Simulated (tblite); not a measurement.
# C2H10Ge2 (SMILES C[CH2][GeH2][GeH3]): levels of theory compared

Wanted: a comparison of 3 runs (GFN2-xTB, GFN1-xTB, IPEA1-xTB) of C2H10Ge2. The job is set up through a Python script.

The results are computed with tblite 0.8.0.

5 further runs of the same task are left out: 1 that didn't finish, 4 set aside as unsound or not needed.

## (1) Starting point

The species is C2H10Ge2 (14 atoms), meant as a singlet with charge 0. SMILES: `C[CH2][GeH2][GeH3]`. Geometry: a rough force-field guess. This is one conformer, not always the lowest.

Bond lengths: C1–C2 1.479 Å, C2–Ge3 1.932 Å, Ge3–Ge4 2.324 Å, C1–H5 1.103 Å, C1–H6 1.185 Å, C1–H7 1.096 Å, C2–H8 1.145 Å, C2–H9 1.126 Å, Ge3–H10 1.554 Å, Ge3–H11 1.589 Å, Ge4–H12 1.520 Å, Ge4–H13 1.636 Å, Ge4–H14 1.571 Å. Some angles: C1–C2–Ge3 108.2°, C2–Ge3–Ge4 112.4°, C1–C2–H8 109.4°, C1–C2–H9 112.8°, Ge3–C2–H8 108.7°, Ge3–C2–H9 109.5°, C2–C1–H5 114.9°, C2–C1–H6 108.9°, C2–C1–H7 112.5°, C2–Ge3–H10 109.8°.

## (2) The charge distribution at GFN2-xTB (ddCPCM ε = 20.7) (run 1)

molecule.sdf

```

     RDKit          3D

 14 13  0  0  0  0  0  0  0  0999 V2000
   -0.4923    1.6577   -0.5153 C   0  0  0  0  0  0  0  0  0  0  0  0
   -0.0342    1.1483    0.7953 C   0  0  0  0  0  0  0  0  0  0  0  0
    1.0168   -0.4435    0.4885 Ge  0  0  0  0  0  4  0  0  0  0  0  0
   -0.2343   -2.1610   -0.4517 Ge  0  0  0  0  0  4  0  0  0  0  0  0
    0.3145    1.9543   -1.2069 H   0  0  0  0  0  0  0  0  0  0  0  0
   -1.1399    2.6347   -0.3430 H   0  0  0  0  0  0  0  0  0  0  0  0
   -1.1582    0.9551   -1.0292 H   0  0  0  0  0  0  0  0  0  0  0  0
    0.6299    1.9349    1.2976 H   0  0  0  0  0  0  0  0  0  0  0  0
   -0.8853    0.9087    1.4924 H   0  0  0  0  0  0  0  0  0  0  0  0
    2.2178   -0.1093   -0.4389 H   0  0  0  0  0  0  0  0  0  0  0  0
    1.6115   -0.9317    1.8789 H   0  0  0  0  0  0  0  0  0  0  0  0
    0.5653   -3.4412   -0.6318 H   0  0  0  0  0  0  0  0  0  0  0  0
   -1.5385   -2.4523    0.4915 H   0  0  0  0  0  0  0  0  0  0  0  0
   -0.8862   -1.6840   -1.7986 H   0  0  0  0  0  0  0  0  0  0  0  0
  2  1  1  0
  3  2  1  0
  4  3  1  0
  5  1  1  0
  6  1  1  0
  7  1  1  0
  8  2  1  0
  9  2  1  0
 10  3  1  0
 11  3  1  0
 12  4  1  0
 13  4  1  0
 14  4  1  0
M  END
$$$$
```

calc.py

```python
# GFN2-xTB spin-state energies
import json
import numpy as np
from tblite.interface import Calculator
from rdkit import Chem

mol = Chem.MolFromMolFile("molecule.sdf", removeHs=False, sanitize=False)
symbols = [a.GetSymbol() for a in mol.GetAtoms()]
numbers = np.array([a.GetAtomicNum() for a in mol.GetAtoms()])
positions = mol.GetConformer().GetPositions() / 0.529177210903

def run(charge, uhf):
    xtb = Calculator("GFN2-xTB", numbers, positions, charge=charge, uhf=uhf)
    xtb.add("spin-polarization", 1.0)
    xtb.add("ddX-solvation", 20.7, "cpcm")
    return xtb.singlepoint()

states = [[0, 0], [0, 2], [0, 4]]  # charge, unpaired electrons
runs = [run(q, n) for q, n in states]
e = np.array([x.get('energy') for x in runs])
for (q, n), x in zip(states, e):
    print(f"charge {q:+d}, {n} unpaired: E = {x:.8f} Eh, relative {(x - e[0]) * 2625.4996:.4f} kJ/mol")
out = {k: np.asarray(runs[0].get(k)).tolist() for k in ("energy", "gradient", "charges", "dipole", "orbital-energies", "orbital-occupations")}
out.update(symbols=symbols, positions=(positions * 0.529177210903).tolist(), state_energies=e.tolist(), state_charges=[x.get("charges").tolist() for x in runs])
json.dump(out, open("results.json", "w"))
```

On the command line:

```
python calc.py
```

Output:

```text
------------------------------------------------------------
  cycle        total energy    energy error   density error
------------------------------------------------------------
      1     -13.19302987160  -1.3307160E+01   1.4519262E-01
      2     -13.19698990509  -3.9600335E-03   7.5089388E-02
      3     -13.17598181168   2.1008093E-02   6.5631684E-02
[... 8 lines of this table left out ...]
     12     -13.20258523125  -6.6759540E-09   1.2401617E-05
------------------------------------------------------------

[... 2 lines left out ...]
  cycle        total energy    energy error   density error
[... 10 lines left out ...]
  cycle        total energy    energy error   density error
[... 8 lines left out ...]
 total:                                   0.936 sec
charge +0, 0 unpaired: E = -13.20258523 Eh, relative 0.0000 kJ/mol
charge +0, 2 unpaired: E = -12.99250845 Eh, relative 551.5565 kJ/mol
charge +0, 4 unpaired: E = -12.74593230 Eh, relative 1198.9421 kJ/mol
```

It took 2.4 s on 1 thread of AMD EPYC (Zen 3), shared host.

Atomic charges (e):

```
atom  Mulliken
  C1    -0.082
  C2    -0.083
 Ge3    +0.124
 Ge4    +0.111
  H5    +0.041
  H6    +0.010
  H7    +0.042
  H8    +0.031
  H9    +0.039
 H10    -0.044
 H11    -0.067
 H12    -0.009
 H13    -0.070
 H14    -0.040
```

## (3) Energy and forces at GFN1-xTB (run 2)

calc.py

```python
import json
import numpy as np
from tblite.interface import Calculator

symbols = ["C", "C", "Ge", "Ge", "H", "H", "H", "H", "H", "H", "H", "H", "H", "H"]
numbers = np.array([6, 6, 32, 32, 1, 1, 1, 1, 1, 1, 1, 1, 1, 1])
positions = np.array([
    [-0.492300, 1.657700, -0.515300],
    [-0.034200, 1.148300, 0.795300],
    [1.016800, -0.443500, 0.488500],
    [-0.234300, -2.161000, -0.451700],
    [0.314500, 1.954300, -1.206900],
    [-1.139900, 2.634700, -0.343000],
    [-1.158200, 0.955100, -1.029200],
    [0.629900, 1.934900, 1.297600],
    [-0.885300, 0.908700, 1.492400],
    [2.217800, -0.109300, -0.438900],
    [1.611500, -0.931700, 1.878900],
    [0.565300, -3.441200, -0.631800],
    [-1.538500, -2.452300, 0.491500],
    [-0.886200, -1.684000, -1.798600],
]) / 0.52917721

xtb = Calculator("GFN1-xTB", numbers, positions, charge=0, uhf=0)
res = xtb.singlepoint()

print(f"E(total): {res.get('energy') * 627.5095:.8f} kcal/mol")
eps = np.atleast_2d(res.get("orbital-energies")) * 27.211386
occ = np.atleast_2d(res.get("orbital-occupations"))
filled = occ.sum(axis=0) if eps.shape[0] == 1 else occ[0]
homo = np.nonzero(filled > 0.5)[0].max()
print(f"HOMO {eps[0, homo]:.4f} eV")
if homo + 1 < eps.shape[1]:
    print(f"LUMO {eps[0, homo + 1]:.4f} eV, gap {eps[0, homo + 1] - eps[0, homo]:.4f} eV")
mu = res.get("dipole") * 2.541746
print(f"Dipole moment: {np.linalg.norm(mu):.4f} D, components " + " ".join(f"{c:.4f}" for c in mu))
q = res.get("charges")
g = res.get("gradient")
print("atom     charge      dE/dx        dE/dy        dE/dz   (Eh/bohr)")
for i, s in enumerate(symbols):
    print(f"{s:<2}{i + 1:<3} {q[i]:9.4f} {g[i, 0]:12.7f} {g[i, 1]:12.7f} {g[i, 2]:12.7f}")
print(f"gradient norm {np.linalg.norm(g):.6f} Eh/bohr")
out = {k: np.asarray(res.get(k)).tolist() for k in ("energy", "gradient", "charges", "dipole", "orbital-energies", "orbital-occupations")}
out.update(symbols=symbols, positions=(positions * 0.529177210903).tolist())
json.dump(out, open("results.json", "w"))
```

On the command line:

```
python calc.py
```

Output:

```text
------------------------------------------------------------
  cycle        total energy    energy error   density error
------------------------------------------------------------
      1     -12.68473336073  -1.2798961E+01   4.4127814E-01
      2     -12.83326275164  -1.4852939E-01   2.5863846E-01
      3     -12.81710853068   1.6154221E-02   1.7666865E-01
      4     -12.88707076311  -6.9962232E-02   5.9439539E-02
      5     -12.92886484819  -4.1794085E-02   2.0266654E-02
      6     -12.93233074421  -3.4658960E-03   5.9864436E-03
      7     -12.93236174097  -3.0996769E-05   8.7518653E-04
      8     -12.93236305677  -1.3157950E-06   3.3368324E-04
      9     -12.93236332625  -2.6948182E-07   1.6256326E-04
     10     -12.93236336261  -3.6355376E-08   4.3803146E-05
     11     -12.93236337086  -8.2492608E-09   1.6290379E-05
------------------------------------------------------------

 total:                                   0.015 sec
E(total): -8115.18087266 kcal/mol
HOMO -11.6940 eV
LUMO -7.3640 eV, gap 4.3300 eV
Dipole moment: 1.4500 D, components -0.2522 1.4123 -0.2104
atom     charge      dE/dx        dE/dy        dE/dz   (Eh/bohr)
C 1     -0.0502    0.0401246   -0.0547160    0.0146248
C 2     -0.0952   -0.0152313   -0.0111985   -0.0343755
Ge3      0.0785   -0.0240472    0.0140842   -0.0114811
Ge4      0.0542    0.0232101    0.0031376   -0.0015770
H 5      0.0359    0.0026346    0.0050651   -0.0061165
H 6      0.0201   -0.0223581    0.0331719    0.0082894
H 7      0.0343   -0.0021011    0.0008111    0.0004813
H 8      0.0415    0.0189191    0.0161571    0.0072676
H 9      0.0441   -0.0118991   -0.0081709    0.0104639
H 10    -0.0354    0.0077649    0.0030236   -0.0106304
H 11    -0.0410    0.0034746   -0.0055920    0.0178752
H 12    -0.0189    0.0099669   -0.0044915    0.0019917
H 13    -0.0376   -0.0224303   -0.0017102    0.0167522
H 14    -0.0302   -0.0080277    0.0104285   -0.0135656
gradient norm 0.111189 Eh/bohr
```

Wall time 0.32 s (1 thread of AMD EPYC (Zen 3), shared host).

## (4) Energy and forces at IPEA1-xTB (run 3)

xtb_job.py

```python
import json
import numpy as np
from tblite.interface import Calculator

symbols = ["C", "C", "Ge", "Ge", "H", "H", "H", "H", "H", "H", "H", "H", "H", "H"]
numbers = np.array([6, 6, 32, 32, 1, 1, 1, 1, 1, 1, 1, 1, 1, 1])
positions = np.array([
    [-0.492300, 1.657700, -0.515300],
    [-0.034200, 1.148300, 0.795300],
    [1.016800, -0.443500, 0.488500],
    [-0.234300, -2.161000, -0.451700],
    [0.314500, 1.954300, -1.206900],
    [-1.139900, 2.634700, -0.343000],
    [-1.158200, 0.955100, -1.029200],
    [0.629900, 1.934900, 1.297600],
    [-0.885300, 0.908700, 1.492400],
    [2.217800, -0.109300, -0.438900],
    [1.611500, -0.931700, 1.878900],
    [0.565300, -3.441200, -0.631800],
    [-1.538500, -2.452300, 0.491500],
    [-0.886200, -1.684000, -1.798600],
]) / 0.529177210903

calculator = Calculator("IPEA1-xTB", numbers, positions, charge=0, uhf=0)
sp = calculator.singlepoint()

print(f"E(total): {sp.get('energy') * 2625.4996:.8f} kJ/mol")
eps = np.atleast_2d(sp.get("orbital-energies")) * 27.211386
occ = np.atleast_2d(sp.get("orbital-occupations"))
filled = occ.sum(axis=0) if eps.shape[0] == 1 else occ[0]
homo = np.nonzero(filled > 0.5)[0].max()
print("  MO   occupation   energy/eV")
for i in range(max(0, homo - 4), min(eps.shape[1], homo + 5)):
    print(f"{i + 1:4d} {filled[i]:10.4f} {eps[0, i]:12.4f}")
mu = sp.get("dipole") * 2.541746
print(f"dipole: {np.linalg.norm(mu):.4f} D, components " + " ".join(f"{c:.4f}" for c in mu))
q = sp.get("charges")
g = sp.get("gradient")
print("atom     charge      dE/dx        dE/dy        dE/dz   (Eh/bohr)")
for i, s in enumerate(symbols):
    print(f"{s:<2}{i + 1:<3} {q[i]:9.4f} {g[i, 0]:12.7f} {g[i, 1]:12.7f} {g[i, 2]:12.7f}")
print(f"gradient norm {np.linalg.norm(g):.6f} Eh/bohr")
out = {k: np.asarray(sp.get(k)).tolist() for k in ("energy", "gradient", "charges", "dipole", "orbital-energies", "orbital-occupations")}
out.update(symbols=symbols, positions=(positions * 0.529177210903).tolist())
json.dump(out, open("results.json", "w"))
```

On the command line:

```
python xtb_job.py
```

Output:

```text
------------------------------------------------------------
  cycle        total energy    energy error   density error
------------------------------------------------------------
      1     -14.96475639548  -1.5147714E+01   4.1634822E-01
      2     -14.95891318483   5.8432107E-03   2.4953001E-01
      3     -14.73037750658   2.2853568E-01   1.6393477E-01
      4     -14.97621668106  -2.4583917E-01   2.3692942E-02
      5     -14.98143936143  -5.2226804E-03   9.9440816E-03
      6     -14.98188043651  -4.4107508E-04   4.5870990E-03
[... 4 lines of this table left out ...]
     11     -14.98195613463  -1.9487965E-08   2.2896921E-05
     12     -14.98195613684  -2.2073579E-09   3.7904473E-06
------------------------------------------------------------

 total:                                   0.022 sec
E(total): -39335.11984450 kJ/mol
  MO   occupation   energy/eV
   9     2.0000     -14.7138
  10     2.0000     -14.2616
  11     2.0000     -14.1316
  12     2.0000     -13.4101
  13     2.0000     -12.8459
  14     0.0000      -7.3140
  15     0.0000      -6.6808
  16     0.0000      -6.5824
  17     0.0000      -5.9975
dipole: 2.8680 D, components -0.9493 2.7054 -0.0713
atom     charge      dE/dx        dE/dy        dE/dz   (Eh/bohr)
C 1     -0.0287    0.0500227   -0.0707912    0.0178600
C 2      0.0000   -0.0132331   -0.0256887   -0.0479303
Ge3     -0.3007   -0.0364980    0.0188274   -0.0158363
Ge4     -0.3784    0.0340672    0.0075227   -0.0011770
H 5      0.0590    0.0016932    0.0043505   -0.0050358
H 6      0.0292   -0.0300344    0.0437922    0.0105824
[... 6 lines of this table left out ...]
H 13     0.0867   -0.0335825   -0.0035726    0.0252315
H 14     0.0881   -0.0114953    0.0143298   -0.0208044
gradient norm 0.149211 Eh/bohr
```

It took 0.34 s on 1 thread of AMD EPYC (Zen 3), shared host.

## (5) The series

```
run                       level        task  dielectric constant  energy (Eh)  dipole moment (D)  HOMO energy (eV)  LUMO energy (eV)  wall time
  1  GFN2-xTB (ddCPCM ε = 20.7)  properties                 20.7   -13.202585               0.99            -10.69             -4.85      2.4 s
  2                    GFN1-xTB    gradient                    –   -12.932363               1.45            -11.69             -7.36     0.32 s
  3                   IPEA1-xTB    gradient                    –   -14.981956               2.87            -12.85             -7.31     0.34 s
```

## (6) What came out

| quantity | value |
| --- | --- |
| run 3: total energy | -14.98196 Eh |
| run 3: dipole moment | 2.87 D |
| run 3: HOMO energy | -12.85 eV |
| run 3: LUMO energy | -7.31 eV |
| run 3: HOMO–LUMO gap | 5.53 eV |
| run 3: largest force on an atom | 4.551 eV/Å |

**Reading.** The dipole moment (its size) runs from 0.99 D (GFN2-xTB) to 2.87 D (IPEA1-xTB). The two ends differ in method and solvent. The HOMO–LUMO gap runs from 4.33 eV (GFN1-xTB) to 5.83 eV (GFN2-xTB). Force-field and semi-empirical energies have zeros of their own, so their totals don't compare. All runs together took 3.1 s, the longest 2.4 s.
